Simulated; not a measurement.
# ZrC4: from a guess to a relaxed structure, part 3 of 3

Aim: relax a trial structure of ZrC4 and see where it ends.

DFT PBE, scalar-relativistic, plane waves, PAW. The steps go on from the part before.

**6. Summary of results**

The summary covers parts 1 to 3. Changes of volume or cell count from the first structure of part 1.

```
                              quantity                                                                      value
symmetry at the end (tolerance 0.05 Å)                                                  space group I4/m (No. 87)
                     conventional cell  a = 5.391 Å, b = 5.391 Å, c = 3.372 Å, α = 90.00°, β = 90.00°, γ = 90.00°
                                volume                                                               9.80 Å³/atom
              energy over the elements                                                              +1.65 eV/atom
                       gap on the mesh                                                               none (metal)
```

The space group I4/m (No. 87) is kept, and the volume per atom shrinks by 18.1 % from the first guess. With a positive formation energy it can't be a ground state. No finished test with a distortion of lower symmetry is shown, so the end may be a saddle point. Other magnetic orders were not searched.

Wall times with 5 atoms in the input, where recorded: PBE single point (2 runs), 2.1 to 8.2 s each; PBE cell relaxation (2 runs), 41 s to 2.7 min each. They ran on one thread of Intel Xeon Platinum 8488C (Sapphire Rapids). The times give a sense of scale, and aren't a controlled comparison. The hosts were shared, and the program was a development build.
